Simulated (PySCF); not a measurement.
# Ra: the SCF solver's settings

Do solver options change the result for Ra, or only the number of cycles?

The runs use PySCF 2.14.0; method and basis as typed in the scripts.

2 further runs of the same task are left out: 2 that didn't finish.

## 1. The atom

Ra: 1 atom, charge 0, spin multiplicity 1.

## 2. The run that the others are compared with

The input, input.py:

```python
from pyscf import gto, scf

mol = gto.M(
    atom='Ra 0 0 0',
    basis='jorge-dzp-dkh',
    charge=0,
    spin=0,
    verbose=4,
)
mf = scf.RHF(mol)
mf = mf.sfx2c1e()
mf.kernel()
mf.analyze()
print('orbital energies (hartree):', mf.mo_energy[..., max(0, mol.nelec[1]-3):mol.nelec[0]+3].round(4))
```

On the command line:

```bash
> OMP_NUM_THREADS=1 python input.py
```

The log of this run is left out.

Base result: E(SCF) = -24961.825692 Eh, 6 cycles.

## 3. Damping 0.8

Run 1 changes damping: none → 0.8.

Changes to input.py since step 2:

```diff
@@ -11,2 +11,4 @@
 mf = mf.sfx2c1e()
+mf.damp = 0.8
+mf.diis_start_cycle = 8
 mf.kernel()
```

On the command line:

```bash
> OMP_NUM_THREADS=1 python input.py
```

Log:

```text
PySCF version 2.14.0

[INPUT] verbose = 4
[INPUT] num. atoms = 1
[INPUT] num. electrons = 88
[INPUT] charge = 0
[INPUT] spin (= nelec alpha-beta = 2S) = 0
[INPUT] symmetry False subgroup None
[INPUT] Mole.unit = angstrom
[INPUT] Symbol           X                Y                Z      unit          X                Y                Z       unit  Magmom
[INPUT]  1 Ra     0.000000000000   0.000000000000   0.000000000000 AA    0.000000000000   0.000000000000   0.000000000000 Bohr   0.0

nuclear repulsion = 0
number of shells = 20
number of NR pGTOs = 143
number of NR cGTOs = 54
basis = jorge-dzp-dkh
ecp = {}

******** <class 'pyscf.x2c.sfx2c1e.sfX2C1eRHF'> ********
method = sfX2C1eRHF
initial guess = minao
damping factor = 0.8
level_shift factor = 0
DIIS = <class 'pyscf.scf.diis.CDIIS'>
diis_start_cycle = 8
diis_space = 8
diis_damp = 0
SCF conv_tol = 1e-09
SCF conv_tol_grad = None
SCF max_cycles = 50
direct_scf = True
direct_scf_tol = 1e-13

******** <class 'pyscf.x2c.sfx2c1e.SpinFreeX2CHelper'> ********
approx = 1e
xuncontract = 1
Set gradient conv threshold to 3.16228e-05
Initial guess from minao.
init E= -24955.6869266242
  HOMO = -0.200326347777248  LUMO = 0.102736167915136  gap/eV = 8.24675
cycle= 1 E= -24961.8185655369  delta_E= -6.13  |g|= 0.264  |ddm|= 1.03
  HOMO = -0.190867518978821  LUMO = 0.117386363243533  gap/eV = 8.38802
cycle= 2 E= -24961.8213016703  delta_E= -0.00274  |g|= 0.209  |ddm|= 0.38
  HOMO = -0.183567625367748  LUMO = 0.128430807650326  gap/eV = 8.48991
cycle= 3 E= -24961.8229794513  delta_E= -0.00168  |g|= 0.165  |ddm|= 0.297
  HOMO = -0.177923771041188  LUMO = 0.136736099440173  gap/eV = 8.56233
cycle= 4 E= -24961.8240094974  delta_E= -0.00103  |g|= 0.131  |ddm|= 0.233
  HOMO = -0.173554156147968  LUMO = 0.14296353038018  gap/eV = 8.61288
cycle= 5 E= -24961.8246433408  delta_E= -0.000634  |g|= 0.104  |ddm|= 0.185
  HOMO = -0.170167430397554  LUMO = 0.147617300187051  gap/eV = 8.64736
cycle= 6 E= -24961.8250346763  delta_E= -0.000391  |g|= 0.0821  |ddm|= 0.147
  HOMO = -0.1675403569342  LUMO = 0.151081465160691  gap/eV = 8.67014
cycle= 7 E= -24961.8252773166  delta_E= -0.000243  |g|= 0.0651  |ddm|= 0.118
  HOMO = -0.157425751532887  LUMO = 0.163918653725904  gap/eV = 8.74423
cycle= 8 E= -24961.8256798524  delta_E= -0.000403  |g|= 0.00626  |ddm|= 0.465
  HOMO = -0.158466637779849  LUMO = 0.159890738864088  gap/eV = 8.66295
cycle= 9 E= -24961.8256918279  delta_E= -1.2e-05  |g|= 0.000979  |ddm|= 0.0382
  HOMO = -0.15842246754231  LUMO = 0.159984533245727  gap/eV = 8.66430
cycle= 10 E= -24961.8256924122  delta_E= -5.84e-07  |g|= 0.000253  |ddm|= 0.0178
  HOMO = -0.158449032455068  LUMO = 0.159858540570894  gap/eV = 8.66159
cycle= 11 E= -24961.8256924607  delta_E= -4.85e-08  |g|= 5.72e-06  |ddm|= 0.00576
  HOMO = -0.158448472107919  LUMO = 0.159860726690329  gap/eV = 8.66163
cycle= 12 E= -24961.8256924606  delta_E= 1.46e-11  |g|= 1.21e-07  |ddm|= 2.61e-05
  HOMO = -0.158448493773073  LUMO = 0.159860669843383  gap/eV = 8.66163
Extra cycle  E= -24961.8256924606  delta_E= 3.64e-12  |g|= 1.91e-08  |ddm|= 8.27e-07
converged SCF energy = -24961.8256924606
**** SCF Summaries ****
Total Energy =                      -24961.825692460643040
Nuclear Repulsion Energy =               0.000000000000000
One-electron Energy =               -33932.499005601413955
Two-electron Energy =                 8970.673313140770915
Two-electron Coulomb Energy =         9410.921723099778319
DFT Exchange-Correlation Energy =     -440.248409959007404
HOMO-LUMO gap [eV] =                     8.661633524870714
**** MO energy ****
MO #1   energy= -3845.17732835536  occ= 2
MO #2   energy= -712.687919651314  occ= 2
MO #3   energy= -605.531756778961  occ= 2
MO #4   energy= -605.531756778917  occ= 2
MO #5   energy= -605.53175677889   occ= 2
MO #6   energy= -180.147319092827  occ= 2
MO #7   energy= -148.995213051336  occ= 2
MO #8   energy= -148.995213051315  occ= 2
MO #9   energy= -148.995213051296  occ= 2
MO #10  energy= -118.87987253753   occ= 2
MO #11  energy= -118.879872537417  occ= 2
MO #12  energy= -118.879872537412  occ= 2
MO #13  energy= -118.879872537408  occ= 2
MO #14  energy= -118.879872537368  occ= 2
MO #15  energy= -45.8945454773466  occ= 2
MO #16  energy= -35.4616615135545  occ= 2
MO #17  energy= -35.461661513544   occ= 2
MO #18  energy= -35.4616615135328  occ= 2
MO #19  energy= -23.5538477875926  occ= 2
MO #20  energy= -23.5538477875744  occ= 2
MO #21  energy= -23.5538477875696  occ= 2
MO #22  energy= -23.5538477875532  occ= 2
MO #23  energy= -23.5538477875217  occ= 2
MO #24  energy= -11.4178207460898  occ= 2
MO #25  energy= -11.4178207460831  occ= 2
MO #26  energy= -11.4178207460768  occ= 2
MO #27  energy= -11.4178207460695  occ= 2
MO #28  energy= -11.4178207460682  occ= 2
MO #29  energy= -11.417820746058   occ= 2
MO #30  energy= -11.4178207460569  occ= 2
MO #31  energy= -9.819916455714    occ= 2
MO #32  energy= -6.8884601745448   occ= 2
MO #33  energy= -6.88846017454264  occ= 2
MO #34  energy= -6.88846017453603  occ= 2
MO #35  energy= -2.98655920059557  occ= 2
MO #36  energy= -2.98655920059155  occ= 2
MO #37  energy= -2.98655920057673  occ= 2
MO #38  energy= -2.986559200573    occ= 2
MO #39  energy= -2.98655920056271  occ= 2
MO #40  energy= -1.5333199667799   occ= 2
MO #41  energy= -0.833325158586088 occ= 2
MO #42  energy= -0.833325158581978 occ= 2
MO #43  energy= -0.833325158579319 occ= 2
MO #44  energy= -0.158448493773073 occ= 2
MO #45  energy= 0.159860669843383  occ= 0
MO #46  energy= 0.15986066985307   occ= 0
MO #47  energy= 0.159860669862498  occ= 0
MO #48  energy= 0.159860669869611  occ= 0
MO #49  energy= 0.159860669873662  occ= 0
MO #50  energy= 0.4780020450196    occ= 0
MO #51  energy= 0.580477138660768  occ= 0
MO #52  energy= 0.58047713866371   occ= 0
MO #53  energy= 0.580477138672554  occ= 0
MO #54  energy= 3268.88262048277   occ= 0
 ** Mulliken pop on meta-lowdin orthogonal AOs  **
 ** Mulliken pop  **
pop of  0 Ra 1s           2.00000
pop of  0 Ra 2s           1.99991
pop of  0 Ra 3s           1.99996
pop of  0 Ra 4s           2.00000
pop of  0 Ra 5s           1.99985
pop of  0 Ra 6s           1.99945
pop of  0 Ra 7s           1.98712
pop of  0 Ra 8s           0.00715
pop of  0 Ra 9s           0.00656
pop of  0 Ra 2px          2.00000
pop of  0 Ra 2py          2.00000
pop of  0 Ra 2pz          2.00000
pop of  0 Ra 3px          2.00000
pop of  0 Ra 3py          2.00000
pop of  0 Ra 3pz          2.00000
pop of  0 Ra 4px          2.00000
pop of  0 Ra 4py          2.00000
pop of  0 Ra 4pz          2.00000
pop of  0 Ra 5px          2.00000
pop of  0 Ra 5py          2.00000
pop of  0 Ra 5pz          2.00000
pop of  0 Ra 6px          1.99984
pop of  0 Ra 6py          1.99984
pop of  0 Ra 6pz          1.99984
pop of  0 Ra 7px          0.00016
pop of  0 Ra 7py          0.00016
pop of  0 Ra 7pz          0.00016
pop of  0 Ra 3dxy         2.00000
pop of  0 Ra 3dyz         2.00000
pop of  0 Ra 3dz^2        2.00000
pop of  0 Ra 3dxz         2.00000
pop of  0 Ra 3dx2-y2      2.00000
pop of  0 Ra 4dxy         2.00000
pop of  0 Ra 4dyz         2.00000
pop of  0 Ra 4dz^2        2.00000
pop of  0 Ra 4dxz         2.00000
pop of  0 Ra 4dx2-y2      2.00000
pop of  0 Ra 5dxy         1.99999
pop of  0 Ra 5dyz         1.99999
pop of  0 Ra 5dz^2        1.99999
pop of  0 Ra 5dxz         1.99999
pop of  0 Ra 5dx2-y2      1.99999
pop of  0 Ra 6dxy         0.00001
pop of  0 Ra 6dyz         0.00001
pop of  0 Ra 6dz^2        0.00001
pop of  0 Ra 6dxz         0.00001
pop of  0 Ra 6dx2-y2      0.00001
pop of  0 Ra 4f-3         2.00000
pop of  0 Ra 4f-2         2.00000
pop of  0 Ra 4f-1         2.00000
pop of  0 Ra 4f+0         2.00000
pop of  0 Ra 4f+1         2.00000
pop of  0 Ra 4f+2         2.00000
pop of  0 Ra 4f+3         2.00000
 ** Mulliken atomic charges  **
charge of    0Ra =      0.00000
Dipole moment(X, Y, Z, Debye): -0.00000, -0.00000,  0.00000
orbital energies (hartree): [-0.8333 -0.8333 -0.1584  0.1599  0.1599  0.1599]
```

It took 1.5 s on 1 thread of Intel Xeon Platinum 8488C, shared host.

Result: E(SCF) = -24961.825692 Eh (no change), 12 cycles.

The script also starts DIIS later, which adds to the count of cycles.

(Continued in part 2 of 2.)
